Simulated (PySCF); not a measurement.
# HgH2⁻: changing the method, part 2 of 2

PySCF 2.14.0; each run moves one setting of the base script, with the edits that it forces. Earlier steps stand in the parts before.

**6. SCF alone**

Variant 4 changes step after the SCF: mp2 → none.

The input, input.py:

```python
from pyscf import gto, scf

mol = gto.M(
    atom='Hg 0 0 0; H 0 0 1.7028; H 0 0 -1.7028',
    basis='jorge-dzp',
    charge=-1,
    spin=1,
    verbose=4,
)
mf = scf.UHF(mol)
mf.kernel()
mf.dip_moment()
print('orbital energies (hartree):', [e[max(0, n-3):n+3].round(4) for e, n in zip(mf.mo_energy, mol.nelec)])
```

Run with:

```bash
OMP_NUM_THREADS=1 python input.py
```

Output:

```text
[... 37 set-up lines left out, the same as in an earlier log ...]
init E= -17457.6225969156

[... the frontier-level lines of each cycle are left out ...]

cycle= 1 E= -18389.7252039421  delta_E= -932  |g|= 1.65  |ddm|= 3.69
cycle= 2 E= -18389.8360833986  delta_E= -0.111  |g|= 0.412  |ddm|= 1.42
cycle= 3 E= -18389.8679706756  delta_E= -0.0319  |g|= 0.124  |ddm|= 0.379
cycle= 4 E= -18389.8713688908  delta_E= -0.0034  |g|= 0.00655  |ddm|= 0.134
cycle= 5 E= -18389.8714674161  delta_E= -9.85e-05  |g|= 0.00224  |ddm|= 0.0397
cycle= 6 E= -18389.8714821054  delta_E= -1.47e-05  |g|= 0.000805  |ddm|= 0.0117
cycle= 7 E= -18389.8714841269  delta_E= -2.02e-06  |g|= 0.000253  |ddm|= 0.00427
cycle= 8 E= -18389.8714842932  delta_E= -1.66e-07  |g|= 2.47e-05  |ddm|= 0.00144
cycle= 9 E= -18389.8714842942  delta_E= -1.02e-09  |g|= 6.85e-06  |ddm|= 0.000109
cycle= 10 E= -18389.8714842942  delta_E= -5.46e-11  |g|= 2.36e-06  |ddm|= 4e-05
Extra cycle  E= -18389.8714842943  delta_E= -4e-11  |g|= 1.25e-06  |ddm|= 9.41e-06
converged SCF energy = -18389.8714842943  <S^2> = 0.75729069  2S+1 = 2.0072774

WARN: System has nonzero charge -1; the dipole moment is origin-dependent.
Location of origin: [0. 0. 0.]

Dipole moment(X, Y, Z, Debye): -0.00000, -0.00000, -0.00000
orbital energies (hartree): [array([-0.2501, -0.209 ,  0.0326,  0.1729,  0.2442,  0.2461]), array([-0.5069, -0.2418, -0.2202,  0.1865,  0.2072,  0.2528])]
```

Wall time 3.1 s (1 thread of Arm Neoverse N1, shared host).

Result: E(SCF) = -18389.871484 Eh (no change), 10 cycles, ⟨S²⟩ = 0.757.

**7. All runs together**

The summary covers parts 1 to 2.

```
                 run  E(SCF) (hartree)  from base (eV)  cycles  gap, α spin (eV)                            after the SCF
                base     -18389.871484               0      10              3.82  MP2 correlation -11.640 eV, core frozen
frozen orbitals none     -18389.871484          0.0000      10              3.82               MP2 correlation -12.355 eV
         m062x (UKS)     -18395.138115  not comparable      10              1.97                                      n/a
                 RHF     -18389.870655         +0.0226       8               n/a  MP2 correlation -11.652 eV, core frozen
           SCF alone     -18389.871484          0.0000      10              3.82                                      n/a
```

Wall time on 1 thread of Arm Neoverse N1, shared host, start-up included: base 3.9 s; frozen orbitals none 4.4 s; m062x (UKS) 16 s; RHF 3.8 s; SCF alone 3.1 s.

What this shows: The highest filled level of this anion is positive: the basis lacks diffuse functions or the electron is not bound, so these numbers hang on the basis. Total energies of different functionals can't be compared with each other; differences within one functional can. The dearest run is “m062x (UKS)”, at 16 s against 3.9 s.
